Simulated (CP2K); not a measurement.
# GFN2-xTB run of CH5FOSi (SMILES C[SiH](O)F), part 2 of 2

CP2K 2026.2. Earlier steps stand in the parts before.

### Step 3. The distorted shape at the same level

The input, run.inp:

```
&GLOBAL
  PROJECT run
  RUN_TYPE ENERGY
  PRINT_LEVEL MEDIUM
&END

&FORCE_EVAL
  METHOD Quickstep
  &DFT
    &QS
      METHOD XTB
      EPS_DEFAULT 1.0E-10
      &XTB
        GFN_TYPE TBLITE
        &TBLITE
          METHOD GFN2
        &END
        CHECK_ATOMIC_CHARGES F
      &END
    &END
    &POISSON
      PERIODIC NONE
      POISSON_SOLVER ANALYTIC
    &END
    &SCF
      SCF_GUESS ATOMIC
      EPS_SCF 1.0E-07
      MAX_SCF 150
      ADDED_MOS 8
      &DIAGONALIZATION
        ALGORITHM STANDARD
      &END
      &MIXING
        METHOD DIRECT_P_MIXING
        ALPHA 0.4
      &END
      &SMEAR ON
        METHOD FERMI_DIRAC
        ELECTRONIC_TEMPERATURE [K] 300
      &END
    &END
    &PRINT
      &MOMENTS
        PERIODIC F
        REFERENCE COM
        MAX_MOMENT 1
      &END
      &MO ON
        ENERGIES T
        OCCUPATION_NUMBERS T
        NDIGITS 6
        &EACH
          QS_SCF 0
        &END
        ADD_LAST NUMERIC
      &END
      &HIRSHFELD OFF
      &END
    &END
  &END
  &SUBSYS
    &CELL
      ABC 15.8 14.6 15.1
      PERIODIC NONE
    &END
    &COORD
      C     -1.389528     0.492679    -0.143048
      Si     0.268372     0.050579    -0.836848
      O      1.699800    -0.426000     0.658800
      F      0.055772    -1.209221    -1.802348
      H     -2.089628     0.734179    -0.946648
      H     -1.312428     1.361679     0.514952
      H     -1.814328    -0.335021     0.431552
      H      0.883672     1.127979    -1.637748
      H      1.474600    -1.073100     1.328200
    &END
    &TOPOLOGY
      &CENTER_COORDINATES
      &END
    &END
  &END
&END
```

The run is started by

```sh
$ OMP_NUM_THREADS=1 cp2k.psmp run.inp > run.out
```

The program printed:

```text
CP2K| version string:                                       CP2K version 2026.2
 CP2K| Input file name                                                   run.inp

 GLOBAL| Basis set file name                                           BASIS_SET
 GLOBAL| Potential file name                                           POTENTIAL
 GLOBAL| Coordinate file name                                      __STD_INPUT__
 GLOBAL| Method name                                                        CP2K
 GLOBAL| Project name                                                        run
 GLOBAL| Run type                                                         ENERGY
 GLOBAL| FFT library                                                       FFTW3
 GLOBAL| Diagonalization library                                       ScaLAPACK
 GLOBAL| Global print level                                               MEDIUM
 GLOBAL| Total number of message passing processes                             1
 GLOBAL| Number of threads for this process                                    1
 GLOBAL| CPU model name                                                  UNKNOWN

 CELL| Volume [angstrom^3]:                                          3483.268000
 CELL| Vector a [angstrom]:      15.800     0.000     0.000   |a| =    15.800000
 CELL| Vector b [angstrom]:       0.000    14.600     0.000   |b| =    14.600000
 CELL| Vector c [angstrom]:       0.000     0.000    15.100   |c| =    15.100000
 CELL| Angle (b,c), alpha [degree]:                                    90.000000
 CELL| Angle (a,c), beta  [degree]:                                    90.000000
 CELL| Angle (a,b), gamma [degree]:                                    90.000000
 CELL| Numerically orthorhombic:                                             YES
 CELL| Periodicity                                                          NONE

 GENERATE|  Preliminary Number of Bonds generated:                             0
 GENERATE|  Achieved consistency in connectivity generation.

                  #####   #####        #     #   #     #       #
                 #     # #     #      #    ##### #     #   # #####  ####
                 #     # #           #       #   ###   #       #   #    #
                 #     #  #####     #        #   #  #  #   #   #   ######
                 #   # #       #   #         #   #   # #   #   #   #
                 #    #  #     #  #          #   #  #  # # #   #    #   #
                  #### #  #####  #           #   ###   ##  #   #     ###

                                   GFN2-xTB
                                 Version 0.0

 xTB| Parameter file                                             xTB1_parameters
 xTB| Basis expansion STO-NG                                                   6
 xTB| Basis expansion STO-NG for Hydrogen                                      4
 xTB| Repulsive pair potential accuracy                               0.1000E-09
 xTB| Repulsive enhancement factor                                      0.000000
 xTB| Halogen interaction potential                                            T
 xTB| Halogen interaction potential cutoff radius                         20.000
 xTB| Nonbonded interactions                                                   F
 xTB| vdW potential type:                                              DFTD3(BJ)
 xTB| D3 Dispersion: Parameter                                         dftd3.dat
 xTB| Huckel constants ks kp kd                        1.850     2.250     2.000
 xTB| Huckel constants ksp k2sh                                  2.080     2.850
 xTB| Mataga-Nishimoto exponent                                            2.000
 xTB| Repulsion potential exponent                                         1.500
 xTB| Coordination number scaling kcn(s) kcn(p) kc     0.006    -0.003    -0.005
 xTB| Electronegativity scaling                                           -0.007
 xTB| Halogen potential scaling kxr kx2                          1.300     0.440
 xTB| SCC mixer:                                                       AUTO
 xTB| tblite accuracy:                                                 1.000E+00
 xTB| tblite SCC mixer damping:                                            0.400
 xTB| tblite SCC mixer iterations:                                           250
 xTB| tblite SCC mixer memory:                                               250
 xTB| tblite SCC mixer solver:                                         GVD
 xTB| tblite SCC mixer omega0:                                         1.000E-02
 xTB| tblite SCC mixer min weight:                                     1.000E+00
 xTB| tblite SCC mixer max weight:                                     1.000E+05
 xTB| tblite SCC mixer weight factor:                                  1.000E-02

 ATOMIC KIND INFORMATION

  1. Atomic kind: C                                     Number of atoms:       1

     Orbital Basis Set                                                 C _STO-4G

       Number of orbital shell sets:                                           2
       Number of orbital shells:                                               2
       Number of primitive Cartesian functions:                                8
       Number of Cartesian basis functions:                                    4
       Number of spherical basis functions:                                    4
       Norm type:                                                              3

     AE Potential information for                                         Carbon
       Gaussian exponent of the core charge distribution:               3.373250
       Electronic configuration (s p d ...):                       2   2   0   0

[... 117 lines left out ...]
 POISSON| Solver                                                        ANALYTIC
 POISSON| Periodicity                                                       NONE

 Extrapolation method: initial_guess

 Number of electrons:                                                         26
 Number of occupied orbitals:                                                 13
 Number of molecular orbitals:                                                26

 Number of orbital functions:                                                 26
 Number of independent orbital functions:                                     26

 SCF WAVEFUNCTION OPTIMIZATION

  Step     Update method      Time    Convergence         Total energy    Change
  ------------------------------------------------------------------------------
     1 TBLite/Diag 0.40E+00    0.0     1.75726072        -7.0291798358 -7.03E+00
     2 TBLite/Diag 0.40E+00    0.0     1.91389014       -13.0061965246 -5.98E+00
     3 TBLite/Diag 0.40E+00    0.0     0.67925822       -14.7574224491 -1.75E+00
     4 TBLite/Diag 0.40E+00    0.0     0.13244856       -14.9865854201 -2.29E-01
     5 TBLite/Diag 0.40E+00    0.0     0.12880842       -15.1753571789 -1.89E-01
     6 TBLite/Diag 0.40E+00    0.0     0.02664212       -15.1925901582 -1.72E-02
     7 TBLite/Diag 0.40E+00    0.0     0.02549460       -15.2065310539 -1.39E-02
     8 TBLite/Diag 0.40E+00    0.0     0.16624530       -15.2636596526 -5.71E-02
     9 TBLite/Diag 0.40E+00    0.0     0.01016377       -15.2625333495  1.13E-03
    10 TBLite/Diag 0.40E+00    0.0     0.07933253       -15.2624207614  1.13E-04
    11 TBLite/Diag 0.40E+00    0.0     0.03925771       -15.2647126606 -2.29E-03
    12 TBLite/Diag 0.40E+00    0.0     0.00291345       -15.2647215526 -8.89E-06
    13 TBLite/Diag 0.40E+00    0.0     0.00176560       -15.2647142050  7.35E-06
    14 TBLite/Diag 0.40E+00    0.0     0.00272482       -15.2647229334 -8.73E-06
    15 TBLite/Diag 0.40E+00    0.0     0.00033275       -15.2647230992 -1.66E-07
    16 TBLite/Diag 0.40E+00    0.0     0.00008637       -15.2647231005 -1.26E-09
    17 TBLite/Diag 0.40E+00    0.0     0.00010577       -15.2647231058 -5.24E-09
    18 TBLite/Diag 0.40E+00    0.0     0.00000538       -15.2647231060 -2.74E-10
    19 TBLite/Diag 0.40E+00    0.0     0.00003214       -15.2647231066 -5.92E-10
    20 TBLite/Diag 0.40E+00    0.0     0.00000927       -15.2647231067 -6.76E-11
    21 TBLite/Diag 0.40E+00    0.0     0.00000126       -15.2647231067 -4.03E-12
    22 TBLite/Diag 0.40E+00    0.0     0.00000055       -15.2647231067 -4.64E-13
    23 TBLite/Diag 0.40E+00    0.0     0.00000004       -15.2647231067  1.78E-15

  *** SCF run converged in    23 steps ***

  Core Hamiltonian energy:                                    -15.43713965411892
  Repulsive potential energy:                                   0.10429032709603
  Electrostatic energy:                                         0.07213407750680
  Self-consistent dispersion energy:                           -0.00401125675172
  Non-self consistent dispersion energy:                        0.00000339957353
  Correction for halogen bonding:                               0.00000000000000
  Electronic entropic energy:                                  -0.00000000000000
  Fermi energy:                                                -0.25535011396927

  Total energy:                                               -15.26472310669428
  Total energy (extrapolated to T->0):                        -15.26472310669428

 MULLIKEN POPULATION ANALYSIS

  # Atom   Element   Kind        Atomic population                    Net charge
       1     C          1                 4.199496                     -0.199496
       2     Si         2                 3.380782                      0.619218
       3     O          3                 6.587739                     -0.587739
[... 5 lines of this table left out ...]
       9     H          5                 0.739015                      0.260985
 # Total charge                          26.000000                      0.000000

 TB_DIPOLE| Dipole type                                             non-periodic
 TB_DIPOLE| Ref. Point [Bohr]      15.67973717      13.16466283      13.55437219
 TB_DIPOLE| Moment [a.u.]          -0.93150070       0.49194594      -0.11183667
 TB_DIPOLE| Moment [Debye]         -2.36763840       1.25040175      -0.28426043
 TB_DIPOLE| Derivative [a.u.]       0.00000000       0.00000000       0.00000000

 MO| EIGENVALUES AND OCCUPATION NUMBERS
 MO|
 MO|  Index      Eigenvalue [a.u.]        Eigenvalue [eV]             Occupation
 MO|      1              -0.862950             -23.482067               2.000000
 MO|      2              -0.692144             -18.834204               2.000000
 MO|      3              -0.623846             -16.975714               2.000000
[... 22 lines of this table left out ...]
 MO|     26               0.861359              23.438766               0.000000
 MO| Sum:                                                              26.000000
 MO| E(Fermi):           -0.255350 a.u.         -6.948430 eV
 MO| Band gap:            0.185588 a.u.          5.050106 eV

 ENERGY| Total FORCE_EVAL ( QS ) energy [hartree]            -15.264723106694280

 MEMORY| Estimated peak process memory [MiB]                                 140

 -------------------------------------------------------------------------------
 ----                             MULTIGRID INFO                            ----
 -------------------------------------------------------------------------------
 total grid count     :          1482              cutoff [a.u.]            1.00

 -------------------------------------------------------------------------------
 -                                                                             -
 -                                T I M I N G                                  -
 -                                                                             -
 -------------------------------------------------------------------------------
 SUBROUTINE                       CALLS  ASD         SELF TIME        TOTAL TIME
                                MAXIMUM       AVERAGE  MAXIMUM  AVERAGE  MAXIMUM
 CP2K                                 1  1.0    0.006    0.006    0.091    0.091
 qs_energies                          1  2.0    0.000    0.000    0.077    0.077
 scf_env_do_scf                       1  3.0    0.000    0.000    0.070    0.070
 scf_env_do_scf_inner_loop           23  4.0    0.012    0.012    0.070    0.070
 qs_scf_new_mos                      23  5.0    0.000    0.000    0.041    0.041
 calculate_dm_sparse                 24  6.0    0.000    0.000    0.020    0.020
 cp_dbcsr_plus_fm_fm_t               24  7.0    0.000    0.000    0.020    0.020
 qs_ks_update_qs_env                 23  5.0    0.000    0.000    0.014    0.014
 rebuild_ks_matrix                   23  6.0    0.000    0.000    0.013    0.013
 build_tblite_ks_matrix              23  7.0    0.012    0.012    0.013    0.013
 dbcsr_multiply_generic              24  8.0    0.001    0.001    0.012    0.012
 copy_dbcsr_to_fm                    47  6.4    0.000    0.000    0.010    0.010
 dbcsr_complete_redistribute         95  8.2    0.003    0.003    0.008    0.008
 eigensolver                         24  6.0    0.004    0.004    0.008    0.008
 qs_init_subsys                       1  2.0    0.004    0.004    0.007    0.007
 -------------------------------------------------------------------------------

 -------------------------------------------------------------------------------
```

Wall time 0.51 s (1 thread of Arm Neoverse V1, shared host); peak memory 0.14 GiB.

### Step 4. Outcome

The summary covers parts 1 to 2.

Level: GFN2-xTB.

| quantity | value |
| --- | --- |
| first shape: total energy | -15.32536 Eh |
| first shape: dipole moment (from atomic charges alone) | 1.52 D |
| first shape: HOMO energy | -11.25 eV |
| first shape: LUMO energy | -3.85 eV |
| first shape: HOMO–LUMO gap | 7.40 eV |
| first shape: dispersion energy | -10.52 kJ/mol |
| distorted shape: total energy | -15.26472 Eh |
| distorted shape: dipole moment (from atomic charges alone) | 2.69 D |
| distorted shape: HOMO energy | -11.10 eV |
| distorted shape: LUMO energy | -6.05 eV |
| distorted shape: HOMO–LUMO gap | 5.05 eV |
| distorted shape: dispersion energy | -10.52 kJ/mol |
| energy change with the Si2–O3 bond stretched from 1.634 to 2.124 Å | 1.650 eV |

With the Si2–O3 bond stretched from 1.634 to 2.124 Å the energy rises by 1.65 eV (38 kcal/mol). The first shape isn't relaxed at this level, so the change isn't measured from a minimum. The dipole (first shape) comes from point charges on the atoms alone, without atomic dipoles, so it is partial. The dipole (distorted shape) comes from point charges on the atoms alone, without atomic dipoles, so it is partial.
